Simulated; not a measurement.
Predict the output of the script below (Python API).

Input file `bgeh6no2.xyz`:
```text
11

N    -0.00970    0.93620    1.64220
Ge   -0.81190    0.07560    0.18080
O    -0.95910    1.18820   -1.23200
B     0.42910   -1.48740   -0.30640
O     1.74600   -1.29200   -0.71520
H    -0.65950    1.83240    1.80570
H     0.89700    1.34210    1.31750
H    -2.18520   -0.40680    0.55660
H     0.00600    1.51220   -1.32950
H    -0.08570   -2.59100   -0.23990
H     1.69840   -1.16640   -1.65920
```

`energy.py`:
```python
"""Single point of BGeH6NO2."""

import dft as az
import numpy as np


def main() -> None:
    system = az.Crystal.molecule_from_extxyz("bgeh6no2.xyz")

    model = (
        system.calculation()
        .basis(gaussian="def2-SVP")
        .functional("hf")
        .forces()
    )
    r = model.session().plan(threads=1).execute().report

    print(f"E = {r['free_energy_ev']:.6f} eV = {r['free_energy_ev'] / 27.211386246:.7f} Ha")
    print("converged:", r["converged"], " doubts:", r["published_state_doubts"] or "none")

    symbols = [site.symbol for site in system.cartesian_sites]
    print("forces (eV/A)")
    for symbol, f in zip(symbols, r["forces_ev_ang"]):
        print(f"  {symbol:2s} {f[0]:9.4f} {f[1]:9.4f} {f[2]:9.4f}")

    charges = r["charge_distribution"]
    print("dipole moment", round(4.803205 * float(np.linalg.norm(charges["dipole_moment_e_ang"])), 3), "D")
    print("Mulliken:", [(s, round(q, 3)) for s, q in zip(symbols, charges["mulliken_charges_e"])])


if __name__ == "__main__":
    main()
```

`python energy.py` gives:
```text
E = -62784.665718 eV = -2307.2939082 Ha
converged: True  doubts: none
forces (eV/A)
  N    -1.6259    3.7497   -0.9662
  Ge    0.4494    0.3190    0.4513
  O     3.6922    0.8240    0.3418
  B     0.5080   -0.5436   -0.1056
  O    -1.2689   -0.2392   -0.2728
  H     2.3681   -2.8814   -0.1203
  H    -1.2399   -0.6301    0.7185
  H    -0.5942    0.1390    0.1148
  H    -3.4600   -0.7289   -0.1725
  H     0.5750   -0.0036   -0.0644
  H     0.5963   -0.0051    0.0753
dipole moment 1.914 D
Mulliken: [('N', -0.57), ('Ge', 0.831), ('O', -0.637), ('B', 0.24), ('O', -0.324), ('H', 0.151), ('H', 0.14), ('H', -0.133), ('H', 0.214), ('H', -0.11), ('H', 0.198)]
```

Total energies depend on the basis set; only differences at equal settings carry meaning. The geometry is a force-field or estimated start, not a minimum of this method, and the basis set is short of its limit. Run time: 2.2 s on 1 thread of AMD EPYC 9R45 96-Core Processor (Zen 5), with other jobs on the host, peak memory 0.32 GiB.

(A comment or docstring line of the script was reworded after the run, the code is as it ran; lines on the test bed's own set-up are left out of the output.)
